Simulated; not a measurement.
# WS2 (CdCl2 (3R octahedral) bulk): Wannier inputs, tried as typed, part 2 of 2

Aim: run 3 Wannier inputs for WS2 (CdCl2 (3R octahedral) bulk) as typed, and read from each log whether it ends well.

Plane waves, PAW; the settings change from run to run, as each input shows; no spin polarisation; no spin-orbit coupling unless a run is so named. Earlier steps stand in the parts before.

## (4) Try 3

The input, input.yaml:

```yaml
crystal:
  lattice:
    - [1.5985959956, 0.9229498284, 6.0871024982]
    - [-1.5985959956, 0.9229498284, 6.0871024982]
    - [0.0, -1.8458996568, 6.0871024982]
  atoms:
    - { symbol: W, position: [0.0, 0.0, 0.0] }
    - { symbol: S, position: [0.2477300228, 0.2477300228, 0.2477300228] }
    - { symbol: S, position: [0.7522699772, 0.7522699772, 0.7522699772] }
kpoints:
  mp_grid: { grid: [8, 8, 8] }
  band_path:
    path:
      - [[0.0, 0.0, 0.0], [0.5, 0.5, 0.5], [0.8180068083208, 0.1819931916792, 0.5]]
      - [[0.5, -0.1819931916792, 0.1819931916792], [0.5, 9.847157417517e-17, -4.288641166765e-17], [0.0, 0.0, 0.0], [0.3409965958396, -0.3409965958396, 4.230319738108e-18]]
      - [[0.6590034041604, 2.138433569743e-16, 0.3409965958396], [0.5, 1.431643640529e-16, 0.5], [0.0, 0.0, 0.0]]
    npoints: 10
hamiltonian:
  xc: pbe
scf:
  occupations: { method: fermi_dirac, width: 0.02 }
  n_extra_bands: 12
output:
  forces: false
  stress: false
  eigenvalues: true
  wannier:
    kmesh: [3, 3, 3]
    projections:
      - { species: S, l: s, shell: 3 }
      - { species: S, l: p, shell: 3 }
      - { species: W, l: s, shell: 6 }
      - { species: W, l: p, shell: 6 }
    minimise: true
    write_hr: true
    conv_tol: 1.0e-08
    max_iter: 1000
    disentanglement: { window: [-14.13, 27.87], frozen_window: [3.87, 13.37] }
  write_density: true
  write_potential: true
  elf: true
  volumetric_format: npy
```

Launch:

```console
> dft run input.yaml --threads 4 --pin off --max-ram 3686MiB --backend cpu --events-out ev --progress --plain --runs-dir out
```

What it wrote:

```text
Warning: RAYON_NUM_THREADS=4 ignored (pool sized by the plan → 4); use --threads N
basis.fft_grid_basis auto: the FFT boxes are laid along the combinations [[1, -1, 0], [0, 1, 0], [0, -1, 1]] of the cell's own vectors, 3.197, 6.361 and 3.197 Å long. The dense box has 24×45×24 points. Along the cell's own vectors, as sized, it would have 45×45×45, 3.52 times as many. Of the 12 symmetry operations that the crystal satisfies within crystal.symmetry.tolerance (time reversal apart; of a slab, those that keep its plane) the dense box along the cell's own vectors carries 12, and the one as laid loses 8 of those. basis.fft_grid_basis: typed keeps the cell's own vectors: state it where this run's energies or levels are differenced outside the engine with another run's, or held beside a run that keeps those vectors. Those combinations have planes normal to reciprocal vector 3, as the cell's own vectors have. Each planar average written beside output.write_density, output.write_potential has a row for each plane of the box: 24. The volumetric files lie along those combinations, not along the cell's own vectors: a cube or XSF file states them, and fields.json those of NumPy files.
W: the file doesn't list 6p, so it is added from the neutral free atom; the dataset's partial waves leave at most 2.5e-6 of an orbital's norm unspanned inside its sphere
scf.n_extra_bands = 12 over 13 filled bands (N_el = 26.0): the run solves 25 bands
Engine: dft, aarch64-unknown-linux-gnu
Pseudopotentials: kind: paw
Pseudopotential: W, paw, valence charge 14, recommended cutoff 420 eV (normal), W.paw
Pseudopotential: S, paw, valence charge 6, recommended cutoff 420 eV (normal), S.paw
Functional definition: PBE
  parameter kappa = 0.804
  parameter beta = 0.06672455060314922
  exchange = pbe_x(kappa = kappa, mu = beta*pi^2/3)
  correlation = pbe_c(beta = beta)
Crystal: 3 atoms, lattice volume = 53.886 Å³
Basis set: ecut = 420 eV, 1071 PW (Γ), FFT grids on a1−a2, a2, −a2+a3
Bands: 25, of which v1, the nominal top of the filled ones, is band 13 counted from 1 (12 counted from 0)
Symmetry: 12 space group operations
Space group: R-3m (ITA 166), of the structure as read, at distance tolerance 3.8e-5 Å
k-points: 65 of 512
Non-local potential: W, projectors of the file, l = 0: 3, l = 1: 2, l = 2: 2, l = 3: 1
Non-local potential: S, projectors of the file, l = 0: 2, l = 1: 2, l = 2: 2
PAW form: soft (Blöchl's): semilocal exchange-correlation on the pseudo side does not see the compensation charge
PAW one-centre angular grid: W, 590 points (default); XC on 64 Gauss nodes
PAW one-centre angular grid: S, 110 points (default); XC on 64 Gauss nodes
Initial density: superposition of atomic densities (neutral atoms: chi_scale 0, normalization atom), corrected by the library's trained network
Initial wavefunctions: pseudopotential atomic-orbital guess
Functional: x = pbe(κ = 0.804, μ = 0.2195149727645171), c = pbe(β = 0.06672455060314922)
SCF iter   1: F=—  HF=-12190.504927 eV  |F-HF|=—  |Δ(HF+E_count)|=         —  Δρ=4.11e-3  dr2=1.69e-2  ethr=1.77e-3  ⟨swp⟩=6.1  Hψ=8898  notcnv=0  defer=80
preconditioner: auto → LDOS  [metal: Δε(μ)=0.015 eV  Ē_g=13.380 eV  σ=0.020 eV  W_gap=0.18  n_scr=16 (ndim 8)  ℏωp=21.5 eV  f_vac=0.011  D(μ)=2.22/eV (n_scr^D=22)  β→1.0]
SCF iter   2: F=—  HF=-12190.503807 eV  |F-HF|=—  |Δ(HF+E_count)|=   1.12e-3  Δρ=1.98e-3  dr2=3.52e-3  ethr=6.49e-5  ⟨swp⟩=3.0  Hψ=2992  notcnv=0  defer=355
SCF iter   3: F=—  HF=-12190.503010 eV  |F-HF|=—  |Δ(HF+E_count)|=   7.97e-4  Δρ=3.94e-4  dr2=1.63e-4  ethr=1.35e-5  ⟨swp⟩=2.0  Hψ=2125  notcnv=0  defer=355
SCF iter   4: F=—  HF=-12190.502987 eV  |F-HF|=—  |Δ(HF+E_count)|=   2.28e-5  Δρ=1.02e-4  dr2=5.52e-6  ethr=6.28e-7  ⟨swp⟩=2.0  Hψ=1755  notcnv=0  defer=355
SCF iter   5: F=—  HF=-12190.502990 eV  |F-HF|=—  |Δ(HF+E_count)|=   3.60e-6  Δρ=1.79e-5  dr2=1.87e-7  ethr=2.12e-8  ⟨swp⟩=2.3  Hψ=1809  notcnv=0  defer=355
SCF iter   6: F=-12190.502990 eV  HF=-12190.502990 eV  |F-HF|=2.44e-9  |Δ(HF+E_count)|=   6.39e-8  Δρ=3.49e-6  dr2=6.69e-9  ethr=3.85e-10  ⟨swp⟩=7.6  Hψ=5958  notcnv=0
SCF 1 converged in 6 iterations: F = -12190.502990 eV  dr2 = 6.69e-9
NSCF: frozen V_eff on 73 k-points
NSCF: frozen V_eff on 9 k-points
the Wannier pass solved 9 of the 27 points of its mesh, and has the states at the others by symmetry: states obtained by the crystal's operations at points that were solved too leave a residual of 2.81e-13 eV (read by the count's bands and the next), within 8.33e-6 eV
NSCF: frozen V_eff on 9 k-points
the Wannier pass solved 9 of the 27 points of its mesh, and has the states at the others by symmetry: states obtained by the crystal's operations at points that were solved too leave a residual of 4.68e-13 eV (read by the count's bands and the next), within 8.33e-6 eV
SCF converged after 6 iterations
Free energy (F): -12190.502990 eV
Harris-Foulkes:  -12190.502990 eV  (|F-HF|=2.44e-9)
Internal energy: -12190.500210 eV  (E = F + TS)
E sigma→0 (E₀):  -12190.501600 eV
Entropy (-TS):   -0.002780 eV (-0.927 meV/atom)
Fermi energy:    11.786115 eV
--- Per-component energies (eV) ---
  E_band       = -190.550571
  E_kinetic    = 666.030987
  E_local      = -1705.635745  (includes V_loc(G=0)·N_el)
  E_nonlocal   = 57.678496
  E_hartree    = 670.543777
  E_xc         = -461.779380
  E_vxc        = -414.557577  (∫ρ·V_xc dr)
  E_paw        = -9763.182708  (= ΣΔE_a)
  E_vpaw       = -135.151683  (= ΣTr[D̂ρ^β])
  E_aug_tail   = -0.000060  (compensation charges beyond the density's cutoff)
  E_ewald      = -1654.155576
  E_smearing   = -0.002780  (= −TS)
  E_closure    = -0.000000  (closes the sum)
  Σ components = -12190.502990   (vs F -12190.502990, Δ=0.00e0)
--- Band table (eV; the first three rows and the last of 65) ---
  k-point 0: bands = ["-63.1111", "-27.2959", "-27.2959", "-27.2953", "-3.9155", "-2.0178", "4.0412", "7.4954", "7.4954", "9.8206", "10.4844", "10.9331", "10.9331", "11.2489", "11.2489", "15.1525", "15.1525", "17.4171", "17.4171", "20.8359", "20.8359", "22.3395", "23.6611", "24.2466", "24.2466"]
  k-point 1: bands = ["-63.1088", "-27.3435", "-27.3070", "-27.2866", "-3.6475", "-1.9766", "4.3811", "6.9565", "7.6261", "9.2908", "9.9486", "10.0322", "10.5899", "11.7776", "12.1679", "14.6810", "15.0498", "18.2317", "18.4629", "20.3033", "21.5898", "22.1032", "22.7465", "23.7758", "23.9059"]
  k-point 2: bands = ["-63.1032", "-27.4569", "-27.3337", "-27.2657", "-2.9416", "-1.8463", "5.1464", "6.3994", "7.1079", "7.7107", "9.4268", "9.5713", "10.1302", "12.4690", "12.7941", "15.0020", "15.0869", "18.2393", "18.9554", "20.8982", "21.7321", "22.0916", "22.8316", "23.1936", "24.0228"]
  k-point 64: bands = ["-63.1111", "-27.2959", "-27.2959", "-27.2954", "-3.6549", "-2.4866", "5.1663", "7.5192", "7.5192", "7.5206", "10.9519", "10.9519", "11.1208", "11.1208", "11.6679", "15.2872", "15.2872", "17.4671", "18.6945", "21.0732", "21.0732", "21.5771", "22.9173", "24.4817", "24.4817"]
Error: a combination of the trial orbitals is all but absent from the optimal subspace at ik = 0: its weight there is 2.7e-15 of the largest combination's or less, which the computation cannot tell from zero, so that the projections give no starting gauge (the trial orbitals are those of output.wannier.projections, and ik = 0 is k-point 1 of the .win and .amn files); move output.wannier.disentanglement.frozen_window, whose bands are always kept in the subspace
```

It took 2.8 s on 4 threads of Arm Neoverse V2, shared host; peak memory 0.37 GiB.

What is wrong: It ended in an error. Some combination of the trial orbitals has almost no weight, at one k point, in the states chosen from the window. Cure: choose trial orbitals that match the bands, or move the windows as the message advises.

## (5) How the runs ended

The summary covers parts 1 to 2.

| try | settings | ended | fault | time |
| --- | --- | --- | --- | --- |
| 1 | PBE, 12 functions, 6×6×6, window -14.13 to 27.87 eV, frozen 3.87 to 13.37 eV | stopped by an error | some combination of the trial orbitals has almost no weight, at one k point, in the states chosen from the window | 23 s |
| 2 | r2SCAN, 12 functions, 6×6×6, window -14.2 to 27.8 eV, frozen 3.8 to 13.3 eV | stopped by an error | some combination of the trial orbitals has almost no weight, at one k point, in the states chosen from the window | 14 s |
| 3 | PBE, 12 functions, 3×3×3, window -14.13 to 27.87 eV, frozen 3.87 to 13.37 eV | stopped by an error | some combination of the trial orbitals has almost no weight, at one k point, in the states chosen from the window | 2.8 s |

3 stopped by an error. No run passed without a fault or warning, so no result is quoted.
